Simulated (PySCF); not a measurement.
**Bk⁹⁶⁺: dipole response in even-tempered 16s7p4d3f3g**

How polarisable is Bk⁹⁶⁺ at the levels listed below?

The numbers are computed with PySCF 2.14.0 (unrestricted determinants in a Gaussian basis, no spin-orbit coupling in the energies), except any that are marked as measured or tabulated.

## (1) Starting point

* Element: berkelium (Z = 97)
* Basis: an uncontracted even-tempered set (16 s from 370 bohr⁻², ratio 2.2; 7 p from 560 bohr⁻², ratio 2.4; 4 d from 1700 bohr⁻², ratio 2.4; 3 f from 2500 bohr⁻², ratio 2.4; 3 g from 3800 bohr⁻², ratio 2.4)
* Hamiltonian: scalar relativity by spin-free X2C-1e
* State 1: Bk⁹⁶⁺: 1s1, 2S determinant
* Methods: UHF, PBE0

The outer shells:

Bk96+ 1s1
```
1s [↑ ]
```

The runs were made by one driver on top of PySCF. The scripts below sum up each run's settings (the driver also hands on starting orbitals that pick excited configurations, and frozen orbitals as a list rather than a count), and the logs come from the driver's own runs. The driver starts from symmetry-adapted Hartree-Fock orbitals, holds the occupation by maximum overlap and uses a logarithmic radial grid for functionals, so a plain start would take other cycles.

The integrals over 105 functions and the set-up took 0.52 s of CPU time.

## (2) Bk⁹⁶⁺, method by method

**UHF**

File input.py:

```python
from pyscf import gto, scf, dft, mp, cc
mol = gto.M(atom="Bk 0 0 0", charge=96, spin=1, symmetry="D2h",
            basis=gto.etbs([(0, 16, 370, 2.2), (1, 7, 560, 2.4), (2, 4, 1700, 2.4), (3, 3, 2500, 2.4), (4, 3, 3800, 2.4)]),
            nucmod="G")
mf = scf.UHF(mol).sfx2c1e()
mf.irrep_nelec = {'Ag': (1, 0)}
mf.kernel()
```

The program printed:

```text
damping factor = 0
level_shift factor = 0
DIIS = <class 'pyscf.scf.diis.CDIIS'>
diis_start_cycle = 1
diis_space = 10
diis_damp = 0
SCF conv_tol = 1e-09
SCF conv_tol_grad = None
number electrons alpha = 1  beta = 0
cycle= 1 E= -5502.18635297461  delta_E= -1.27e-11  |g|= 2.25e-10  |ddm|= 9.78e-13
converged SCF energy = -5502.18635297461  <S^2> = 0.75  2S+1 = 2
```

CPU time 5.2 s on a shared host, the integrals not counted.

Orbital energies by shell (radii are means over both spins):

| shell | electrons | mean orbital energy (eV) | spread (eV) | rms radius (bohr) |
| --- | --- | --- | --- | --- |
| 1s α | 1 | -149722.1 | 0 | 0.0139 |

⟨S²⟩ = 0.750, ⟨L²⟩ = 0.00.

The driver then solved the coupled dipole response at imaginary frequencies: mean α = 2.630e-08 bohr³, C₆ = 2.460e-12 au for a like pair.

**PBE0**

input.py, as changed from the run before:

```diff
@@ -4,3 +4,3 @@
             nucmod="G")
-mf = scf.UHF(mol).sfx2c1e()
+mf = dft.UKS(mol, xc="PBE0").sfx2c1e()
 mf.irrep_nelec = {'Ag': (1, 0)}
```

The program printed:

```text
damping factor = 0
level_shift factor = 0
DIIS = <class 'pyscf.scf.diis.CDIIS'>
diis_start_cycle = 1
diis_space = 10
diis_damp = 0
SCF conv_tol = 1e-09
SCF conv_tol_grad = None
number electrons alpha = 1  beta = 0
XC functionals = PBE0
    C. Adamo and V. Barone.,  J. Chem. Phys. 110, 6158 (1999)
    M. Ernzerhof and G. E. Scuseria.,  J. Chem. Phys. 110, 5029 (1999)
cycle= 1 E= -5503.31359695435  delta_E= -0.00465  |g|= 0.0208  |ddm|= 0.000437
cycle= 2 E= -5503.31359696578  delta_E= -1.14e-08  |g|= 3.13e-05  |ddm|= 8.52e-07
cycle= 3 E= -5503.31359696577  delta_E= 4.55e-12  |g|= 7.89e-09  |ddm|= 1.51e-09
converged SCF energy = -5503.31359696577  <S^2> = 0.75  2S+1 = 2
```

CPU time 3.2 s on a shared host, the integrals not counted.

The driver then solved the coupled dipole response at imaginary frequencies: mean α = 2.634e-08 bohr³, C₆ = 2.466e-12 au for a like pair.

Radial density 4πr²ρ of Bk⁹⁶⁺ at UHF, without picture-change correction:

| r (bohr) | density | spin density |
| --- | --- | --- |
| 0.000303 | 5.74 | 5.737 |
| 0.000509 | 10.3 | 10.272 |
| 0.000857 | 17.7 | 17.728 |
| 0.00144 | 29.1 | 29.080 |
| 0.00242 | 44.3 | 44.278 |
| 0.00408 | 59.4 | 59.448 |
| 0.00686 | 64.6 | 64.576 |
| 0.0115 | 49.1 | 49.079 |
| 0.0194 | 20.4 | 20.382 |
| 0.0326 | 3.04 | 3.044 |
| 0.0549 | 0.0808 | 0.081 |
| 0.0923 | 0.000104 | 0.000 |

## (3) The response side by side

Bk⁹⁶⁺, in atomic units:

| method | mean α | C₆ (like pair) | S(−4) |
| --- | --- | --- | --- |
| UHF | 2.630e-08 | 2.460e-12 | 1.242e-15 |
| PBE0 | 2.634e-08 | 2.466e-12 | 1.248e-15 |

α(iu) at PBE0:

| u (hartree) | α(iu) (bohr³) |
| --- | --- |
| 0 | 2.634e-08 |
| 500 | 2.604e-08 |
| 1000 | 2.516e-08 |
| 2000 | 2.219e-08 |
| 3000 | 1.862e-08 |
| 4000 | 1.526e-08 |
| 5000 | 1.244e-08 |
| 7500 | 7.661e-09 |
| 10000 | 5.030e-09 |
| 15000 | 2.564e-09 |
| 25000 | 1.007e-09 |

## (4) What came out

| quantity | value |
| --- | --- |
| α of Bk⁹⁶⁺ | 2.630e-08 (UHF) to 2.634e-08 (PBE0) bohr³ |

What this shows: A single London oscillator with the computed α and C₆ of Bk⁹⁶⁺ at UHF would have ω = 4 C₆ / (3 α²) = 4740 hartree. All values hold for this basis alone; no basis-set limit was taken.
